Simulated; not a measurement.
# NClO (nitrosyl chloride) at HF/STO-3G

What is the electronic atomisation energy of NClO (nitrosyl chloride) at HF/STO-3G? 

The calculation is run with an electronic-structure code.

49 further runs of the same task are left out: 1 that didn't finish, 48 set aside as unsound or not needed.

## Step 1: The system as given

The species is NClO (3 atoms), meant as a singlet with charge 0. As SMILES, `O=NCl`. The coordinates come from a PBE0-D4/def2-TZVP relaxation.

Bond lengths: O1–N2 1.127 Å, N2–Cl3 1.944 Å. Angles: O1–N2–Cl3 113.9°.

## Step 2: The energy at HF/STO-3G

The input, molecule.yaml:

```yaml
crystal:
  periodic: [false, false, false]
  atoms:
    - {symbol: O, position_ang: [1.000080, -0.338330, 0.513880]}
    - {symbol: N, position_ang: [0.052050, -0.599550, -0.035840]}
    - {symbol: Cl, position_ang: [-1.052130, 0.937900, -0.478040]}
basis:
  gaussian: {orbitals: STO-3G}
accuracy: high
output: {orbitals: {seedname: orbitals}}
hamiltonian: {xc: hf}
```

Started as:

```
$ dft run molecule.yaml --threads 1 --pin off --max-ram 3480MiB --events-out events.jsonl --progress --plain --runs-dir runs
```

Output:

```text
Warning: RAYON_NUM_THREADS=1 ignored (pool sized by the plan → 1); use --threads N
Functional definition: HF
  name "HF"
  exchange = exact_x
  correlation = 0
323 factors; integrals over basis functions are off by at most 3.2e-8 eV
mean field evaluation 1: about -15835.7467 eV, gradient 1.9e1 eV
mean field evaluation 2: about -15835.8622 eV, gradient 1.9e1 eV
mean field evaluation 4: about -15838.5447 eV, gradient 2.9e0 eV
mean field evaluation 8: about -15838.6302 eV, gradient 1.4e-1 eV
mean field -15838.63034853 eV, -582.0589294991 hartree, gradient 2.7e-8 eV, S^2 0.000000; 0 other end points of the search recorded, 0 dependent functions left out
reference -15838.63034853 eV, -582.0589294991 hartree; 16, 16 occupied and 3, 3 virtual orbitals, 323 factors
Total energy: -15838.63034853 eV, -582.0589294991 hartree
```

It took 0.08 s on 1 thread of Arm Neoverse V2, shared host.

## Step 3: The Cl atom, same level

The input, job.yaml:

```yaml
crystal:
  periodic: [false, false, false]
  atoms:
    - symbol: Cl
      position_ang: [0.000000, 0.000000, 0.000000]
basis:
  gaussian: {orbitals: STO-3G}
hamiltonian: {xc: hf}
magnetization: {spin_polarized: true, initial_magnetization: 1}
accuracy: high
```

Run the same way, it converges to -454.54219 Eh (log not shown).

## Step 4: The N atom, same level

The input, input.yaml:

```yaml
crystal:
  periodic: [false, false, false]
  atoms:
    - symbol: "N"
      position_ang: [0.000000, 0.000000, 0.000000]
basis:
  gaussian: {orbitals: STO-3G}
accuracy: high
hamiltonian: {xc: hf}
magnetization: {spin_polarized: true, initial_magnetization: 3}
```

Run the same way, it converges to -53.71901 Eh (log not shown).

## Step 5: The O atom

The input, job.yaml:

```yaml
crystal:
  periodic: [false, false, false]
  atoms:
    - {symbol: O, position_ang: [0.000000, 0.000000, 0.000000]}
basis:
  gaussian:
    orbitals: STO-3G
magnetization:
  spin_polarized: true
  initial_magnetization: 2
hamiltonian:
  xc: hf
accuracy: high
```

Run the same way, it converges to -73.80415 Eh (log not shown).

## Step 6: Outcome

At HF/STO-3G:

| quantity | value |
| --- | --- |
| molecule: total energy | -582.05893 Eh |
| molecule: HOMO energy | -9.44 eV |
| molecule: LUMO energy | 4.00 eV |
| molecule: HOMO–LUMO gap | 13.44 eV |
| Cl atom: total energy | -454.54219 Eh |
| Cl atom: ⟨S²⟩ | 0.750 |
| N atom: total energy | -53.71901 Eh |
| N atom: ⟨S²⟩ | 3.750 |
| O atom: total energy | -73.80415 Eh |
| O atom: ⟨S²⟩ | 2.000 |
| electronic atomisation energy | -0.175 eV |

What this shows: At this level the free atoms lie 0.17 eV (16.9 kJ/mol) below the molecule. In a minimal basis such a difference can be off by several eV, whatever the method.
